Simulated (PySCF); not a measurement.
# CH8AsNSi: core binding energies at several levels of theory, part 3 of 3

PySCF 2.14.0. Atoms count from 0. The steps go on from the part before.

## (10) Core-electron binding energies: SCAN, non-relativistic

What the job is given:

```
{"job": {"kind": "xps", "x2c": false}, "charge": 0, "multiplicity": 1}
C     -1.255658     1.173399     0.184680
N     -1.212841    -0.248459    -0.055080
Si     0.211569    -1.089966    -0.558080
As     1.923793    -1.140096     1.106651
H     -0.951414     1.471439     1.207563
H     -2.265355     1.579276     0.006891
H     -0.580317     1.690462    -0.516268
H     -1.912414    -0.777082     0.454090
H     -0.180043    -2.506329    -0.828538
H      0.735117    -0.438317    -1.798757
H      2.970274    -1.612714     0.099476
H      2.269449     0.327026     0.861811
```

With the program's defaults for keys left out, this is: delta-SCF UKS SCAN, pcX-2 on the ionised atom, pcseg-1 elsewhere, non-relativistic.

The program printed:

```text
ground state, core basis on atom 0 (C), 144 functions
  cycle   1  E = -2622.96115136  |g| = 4.34e-01
  cycle   2  E = -2622.88170124  |g| = 7.05e-01
  cycle   3  E = -2623.00331214  |g| = 8.52e-02
  cycle   4  E = -2623.00506547  |g| = 3.49e-02
  cycle   5  E = -2623.00538800  |g| = 7.92e-03
  cycle   6  E = -2623.00540595  |g| = 1.74e-03
  cycle   7  E = -2623.00540346  |g| = 6.17e-04
  cycle   8  E = -2623.00540787  |g| = 1.56e-04
  E(ground) = -2622.94378201 Eh
hole in C 1s of atom 0
  cycle   1  E = -2611.73520610  |g| = 1.50e+00
  cycle   2  E = -2609.15220041  |g| = 2.36e+00
  cycle   3  E = -2611.82117507  |g| = 8.89e-01
  cycle   4  E = -2612.22397787  |g| = 3.97e-01
  cycle   5  E = -2612.28326710  |g| = 1.20e-01
  cycle   6  E = -2612.28842070  |g| = 3.49e-02
  cycle   7  E = -2612.28913755  |g| = 9.95e-03
  cycle   8  E = -2612.28921447  |g| = 3.65e-03
  cycle   9  E = -2612.28922976  |g| = 1.69e-03
  cycle  10  E = -2612.28923130  |g| = 8.20e-04
  cycle  11  E = -2612.28923142  |g| = 3.07e-04
  E(ion) = -2612.22616539 Eh   <S^2> = 0.7706   hole on atom = 1.000   binding energy = 291.641 eV
ground state, core basis on atom 1 (N), 144 functions
  cycle   1  E = -2623.01951573  |g| = 4.90e-02
  cycle   2  E = -2623.01944886  |g| = 2.91e-02
  cycle   3  E = -2623.01952046  |g| = 2.24e-02
  cycle   4  E = -2623.01962275  |g| = 4.91e-03
  cycle   5  E = -2623.01962720  |g| = 5.65e-04
  cycle   6  E = -2623.01962752  |g| = 6.72e-05
  E(ground) = -2622.95663861 Eh
hole in N 1s of atom 1
  cycle   1  E = -2607.45140868  |g| = 1.86e+00
  cycle   2  E = -2605.85655231  |g| = 2.38e+00
  cycle   3  E = -2608.00452733  |g| = 5.32e-01
  cycle   4  E = -2608.12921741  |g| = 2.22e-01
  cycle   5  E = -2608.15989911  |g| = 8.18e-02
  cycle   6  E = -2608.16427037  |g| = 1.38e-02
  cycle   7  E = -2608.16442750  |g| = 4.71e-03
  cycle   8  E = -2608.16444127  |g| = 1.87e-03
  cycle   9  E = -2608.16444265  |g| = 7.90e-04
  cycle  10  E = -2608.16444291  |g| = 2.74e-04
  E(ion) = -2608.10025348 Eh   <S^2> = 0.7650   hole on atom = 1.000   binding energy = 404.263 eV
ground state, core basis on atom 2 (Si), 155 functions
  cycle   1  E = -2623.04509154  |g| = 2.81e-02
  cycle   2  E = -2623.04506695  |g| = 2.19e-02
  cycle   3  E = -2623.04516042  |g| = 9.27e-03
  cycle   4  E = -2623.04518586  |g| = 3.46e-03
  cycle   5  E = -2623.04518529  |g| = 6.83e-04
  cycle   6  E = -2623.04518629  |g| = 9.39e-05
  E(ground) = -2622.94376718 Eh
hole in Si 1s of atom 2
  cycle   1  E = -2554.27622579  |g| = 4.32e+00
  cycle   2  E = -2554.10222254  |g| = 2.24e+00
  cycle   3  E = -2554.69050278  |g| = 9.34e-01
  cycle   4  E = -2555.25664194  |g| = 3.44e-01
  cycle   5  E = -2555.33368317  |g| = 8.77e-02
  cycle   6  E = -2555.33553697  |g| = 6.47e-02
  cycle   7  E = -2555.33750644  |g| = 1.71e-02
  cycle   8  E = -2555.33769643  |g| = 4.39e-03
  cycle   9  E = -2555.33770696  |g| = 1.38e-03
  cycle  10  E = -2555.33770652  |g| = 3.46e-04
  E(ion) = -2555.24345456 Eh   <S^2> = 0.7526   hole on atom = 1.000   binding energy = 1842.219 eV
hole in Si 2p of atom 2
  cycle   1  E = -2618.76919529  |g| = 1.23e+00
  cycle   2  E = -2618.43096916  |g| = 1.24e+00
  cycle   3  E = -2619.01194504  |g| = 3.46e-01
  cycle   4  E = -2619.09474864  |g| = 1.05e-01
  cycle   5  E = -2619.10050012  |g| = 4.76e-02
  cycle   6  E = -2619.10157832  |g| = 1.64e-02
  cycle   7  E = -2619.10171016  |g| = 4.88e-03
  cycle   8  E = -2619.10172718  |g| = 1.28e-03
  cycle   9  E = -2619.10172949  |g| = 2.89e-04
  E(ion) = -2619.01200970 Eh   <S^2> = 0.7519   hole on atom = 1.002   binding energy = 106.989 eV
  2p3/2 = 106.771 eV   2p1/2 = 107.387 eV
```

It took 20 s on 1 thread of Arm Neoverse V2, shared host; peak memory 0.58 GiB.

The holes in one table. −ε is the ground-state orbital energy:

```
       hole  stands for                   environment  ΔSCF (eV; 2p as the shell's mean)  −ε (eV)   ⟨S²⟩
  C1s on C0          C0     methyl carbon bonded to N                             291.64    274.4  0.771
  N1s on N1          N1   nitrogen bonded to C, Si, H                             404.26    385.5  0.765
Si1s on Si2         Si2  silicon bonded to As, N, 2 H                            1842.22   1789.5  0.753
Si2p on Si2         Si2  silicon bonded to As, N, 2 H                             106.98     96.5  0.752
```

With the spin-orbit splitting: Si2 2p3/2 106.77, 2p1/2 107.39 eV. The table gives each 2p level as the mean over the whole 2p shell (two parts 2p3/2, one part 2p1/2), which differs a little from the single hole in the log.

## (11) Outcome

This closing draws on all 3 parts.

| quantity | value |
| --- | --- |
| point group | C1 |
| rotational constants (main isotopes) | 6.94, 1.49, 1.31 GHz |
| C1s binding energies, SCAN/pcX-2 | C0 291.74 eV |
| N1s binding energies, SCAN/pcX-2 | N1 404.47 eV |
| Si1s binding energies, SCAN/pcX-2 | Si2 1846.56 eV |
| Si2p binding energies, SCAN/pcX-2 | Si2 106.92 eV |
| C1s binding energies, B3LYP/pcX-2 | C0 291.80 eV |
| N1s binding energies, B3LYP/pcX-2 | N1 404.35 eV |
| Si1s binding energies, B3LYP/pcX-2 | Si2 1845.20 eV |
| Si2p binding energies, B3LYP/pcX-2 | Si2 106.90 eV |
| C1s binding energies, PBE0/pcX-2 | C0 291.22 eV |
| N1s binding energies, PBE0/pcX-2 | N1 403.93 eV |
| Si1s binding energies, PBE0/pcX-2 | Si2 1844.39 eV |
| Si2p binding energies, PBE0/pcX-2 | Si2 106.59 eV |
| C1s binding energies, PBE/pcX-2 | C0 290.83 eV |
| N1s binding energies, PBE/pcX-2 | N1 403.62 eV |
| Si1s binding energies, PBE/pcX-2 | Si2 1843.19 eV |
| Si2p binding energies, PBE/pcX-2 | Si2 106.22 eV |
| C1s binding energies, HF/pcX-2 | C0 291.66 eV |
| N1s binding energies, HF/pcX-2 | N1 403.95 eV |
| Si1s binding energies, HF/pcX-2 | Si2 1847.56 eV |
| Si2p binding energies, HF/pcX-2 | Si2 106.46 eV |
| C1s binding energies, SCAN/pcX-1 | C0 291.76 eV |
| N1s binding energies, SCAN/pcX-1 | N1 404.48 eV |
| Si1s binding energies, SCAN/pcX-1 | Si2 1846.66 eV |
| Si2p binding energies, SCAN/pcX-1 | Si2 107.13 eV |
| C1s binding energies, SCAN/def2-TZVP | C0 292.12 eV |
| N1s binding energies, SCAN/def2-TZVP | N1 405.02 eV |
| Si1s binding energies, SCAN/def2-TZVP | Si2 1850.40 eV |
| Si2p binding energies, SCAN/def2-TZVP | Si2 107.18 eV |
| C1s binding energies, SCAN/pcX-2, non-relativistic | C0 291.64 eV |
| N1s binding energies, SCAN/pcX-2, non-relativistic | N1 404.26 eV |
| Si1s binding energies, SCAN/pcX-2, non-relativistic | Si2 1842.22 eV |
| Si2p binding energies, SCAN/pcX-2, non-relativistic | Si2 106.98 eV |

What this shows: Relaxing lowered the energy by 0.201 eV in 26 steps; the close pair that moved most is As3–H10, from 1.469 to 1.527 Å.
